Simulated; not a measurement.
# NClO (nitrosyl chloride): RPA@PBE/STO-3G

Aim: the electronic atomisation energy of NClO (nitrosyl chloride) at RPA@PBE/STO-3G, from 4 runs. 

The calculation is run with an electronic-structure code.

51 further runs of the same task are left out: 3 that didn't finish, 48 set aside as unsound or not needed.

## Step 1: Starting point

The species is NClO (3 atoms), meant as a singlet with charge 0. As SMILES, `O=NCl`. Geometry: relaxed at GFN2-xTB.

Bond lengths: O1–N2 1.163 Å, N2–Cl3 1.793 Å. Angles: O1–N2–Cl3 115.6°.

## Step 2: The energy at RPA@PBE/STO-3G

in.yaml

```yaml
crystal:
  periodic: [false, false, false]
  atoms:
    - {symbol: O, position_ang: [0.995450, -0.326040, 0.512650]}
    - {symbol: N, position_ang: [0.005860, -0.551390, -0.056070]}
    - {symbol: Cl, position_ang: [-1.001310, 0.877440, -0.456580]}
basis:
  gaussian: {orbitals: STO-3G}
hamiltonian: {xc: pbe}
correlation: {method: rpa, frozen_orbitals: {Cl: 5, "N": 1, O: 1}}
accuracy: high
```

On the command line:

```sh
$ dft run in.yaml --threads 1 --pin off --max-ram 2610MiB --events-out events.jsonl --progress --plain --runs-dir runs
```

What it wrote:

```text
Warning: RAYON_NUM_THREADS=1 ignored (pool sized by the plan → 1); use --threads N
Functional definition: PBE
  name "PBE"
  parameter kappa = 0.804
  parameter beta = 0.06672455060314922
  exchange = pbe_x(kappa = kappa, mu = beta*pi^2/3)
  correlation = pbe_c(beta = beta)
328 factors; integrals over basis functions are off by at most 3.2e-8 eV
mean field evaluation 1: about -15862.1873 eV, gradient 1.8e1 eV
mean field evaluation 2: about -15862.1351 eV, gradient 1.9e1 eV
mean field evaluation 4: about -15864.0071 eV, gradient 7.8e0 eV
mean field evaluation 8: about -15864.1805 eV, gradient 1.0e-1 eV
mean field evaluation 16: about -15864.1805 eV, gradient 1.4e-6 eV
mean field -15864.18051532 eV, -582.9978808103 hartree, gradient 4.8e-9 eV, S^2 0.000000; 0 other end points of the search recorded, 0 dependent functions left out
7 core orbitals not correlated: weight in the atoms' cores, before any rotation towards them, 1.000 or more for the frozen orbitals, at most 0.000 for the correlated occupied ones
reference -15838.03154089 eV, -582.0369237244 hartree; 9, 9 occupied and 3, 3 virtual orbitals, 328 factors
Total energy: -15845.17718749 eV, -582.2995213932 hartree
```

It took 1.2 s on 1 thread of Arm Neoverse V1, shared host.

## Step 3: The Cl atom at the same level

molecule.yaml

```yaml
crystal:
  periodic: [false, false, false]
  atoms:
    - {symbol: Cl, position_ang: [0.000000, 0.000000, 0.000000]}
basis:
  gaussian:
    orbitals: STO-3G
total_charge: 0
magnetization:
  spin_polarized: true
  initial_magnetization: 1
hamiltonian:
  xc: {name: PBE}
correlation:
  method: rpa
  frozen_orbitals: {Cl: 5}
accuracy: high
```

Run the same way, it converges to -454.57165 Eh (log not shown).

## Step 4: The N atom, same level

molecule.yaml

```yaml
crystal:
  periodic: [false, false, false]
  atoms:
    - symbol: "N"
      position_ang: [0.000000, 0.000000, 0.000000]
basis:
  gaussian:
    orbitals: STO-3G
magnetization:
  spin_polarized: true
  initial_magnetization: 3
hamiltonian:
  xc: pbe
correlation:
  method: rpa
  frozen_orbitals: {"N": 1}
accuracy: high
```

On the command line:

```sh
$ dft run molecule.yaml --threads 1 --pin off --max-ram 2610MiB --events-out events.jsonl --progress --plain --runs-dir runs
```

What it wrote, cut to the lines that bear on the results:

```text
Warning: RAYON_NUM_THREADS=1 ignored (pool sized by the plan → 1); use --threads N
[... 6 set-up lines as earlier in the session ...]
15 factors; integrals over basis functions are off by at most 1.1e-9 eV
mean field evaluation 1: about -1464.3723 eV, gradient 5.8e-10 eV
mean field evaluation 2: about -1464.3726 eV, gradient 2.1e-9 eV
mean field -1464.37256364 eV, -53.8146991264 hartree, gradient 0.0e0 eV, S^2 3.750000; 0 other end points of the search recorded, 0 dependent functions left out
1 core orbitals not correlated: weight in the atoms' cores, before any rotation towards them, 1.000 or more for the frozen orbitals, at most 0.000 for the correlated occupied ones
reference -1461.76873496 eV, -53.7190101874 hartree; 4, 1 occupied and 0, 3 virtual orbitals, 15 factors
Total energy: -1462.52480619 eV, -53.7467952924 hartree
```

Wall time 0.18 s (1 thread of Arm Neoverse V1, shared host).

## Step 5: The O atom

molecule.yaml

```yaml
crystal:
  periodic: [false, false, false]
  atoms:
    - {symbol: O, position_ang: [0.000000, 0.000000, 0.000000]}
basis:
  gaussian: {orbitals: STO-3G}
magnetization: {spin_polarized: true, initial_magnetization: 2}
hamiltonian: {xc: {name: PBE}}
correlation: {method: rpa, frozen_orbitals: {O: 1}}
accuracy: high
```

On the command line:

```sh
$ dft run molecule.yaml --threads 1 --pin off --max-ram 2610MiB --events-out events.jsonl --progress --plain --runs-dir runs
```

What it wrote, cut to the lines that bear on the results:

```text
Warning: RAYON_NUM_THREADS=1 ignored (pool sized by the plan → 1); use --threads N
[... 6 set-up lines as earlier in the session ...]
15 factors; integrals over basis functions are off by at most 1.1e-9 eV
mean field evaluation 1: about -2012.2475 eV, gradient 3.6e-12 eV
mean field evaluation 2: about -2012.2484 eV, gradient 1.5e-11 eV
mean field evaluation 4: about -2012.2472 eV, gradient 0.0e0 eV
mean field evaluation 8: about -2012.2481 eV, gradient 2.6e-2 eV
mean field evaluation 16: about -2012.2472 eV, gradient 3.0e-11 eV
mean field -2012.24843053 eV, -73.9487658709 hartree, gradient 5.6e-24 eV, S^2 2.000000; 8 other end points of the search recorded, 0 dependent functions left out
1 core orbitals not correlated: weight in the atoms' cores, before any rotation towards them, 1.000 or more for the frozen orbitals, at most 0.000 for the correlated occupied ones
reference -2008.31323932 eV, -73.8041502613 hartree; 4, 2 occupied and 0, 2 virtual orbitals, 15 factors
Total energy: -2009.25012359 eV, -73.8385801232 hartree
```

It took 0.48 s on 1 thread of Arm Neoverse V1, shared host.

## Step 6: Outcome

Level: RPA@PBE/STO-3G, 7 core orbitals frozen.

```
                                  quantity          value
                    molecule: total energy  -582.29952 Eh
molecule: RPA correlation energy (valence)     -262.6 mEh
                     Cl atom: total energy  -454.57165 Eh
 Cl atom: RPA correlation energy (valence)      -29.7 mEh
Cl atom: ⟨S²⟩ of the reference determinant          0.750
                      N atom: total energy   -53.74680 Eh
  N atom: RPA correlation energy (valence)      -27.8 mEh
 N atom: ⟨S²⟩ of the reference determinant          3.750
                      O atom: total energy   -73.83858 Eh
  O atom: RPA correlation energy (valence)      -34.4 mEh
 O atom: ⟨S²⟩ of the reference determinant          2.000
             electronic atomisation energy       3.878 eV
```

**Reading.** Taking the molecule apart into free atoms costs 3.88 eV (89 kcal/mol), before zero-point energy and without spin-orbit coupling. In a minimal basis such a difference can be off by several eV, whatever the method.
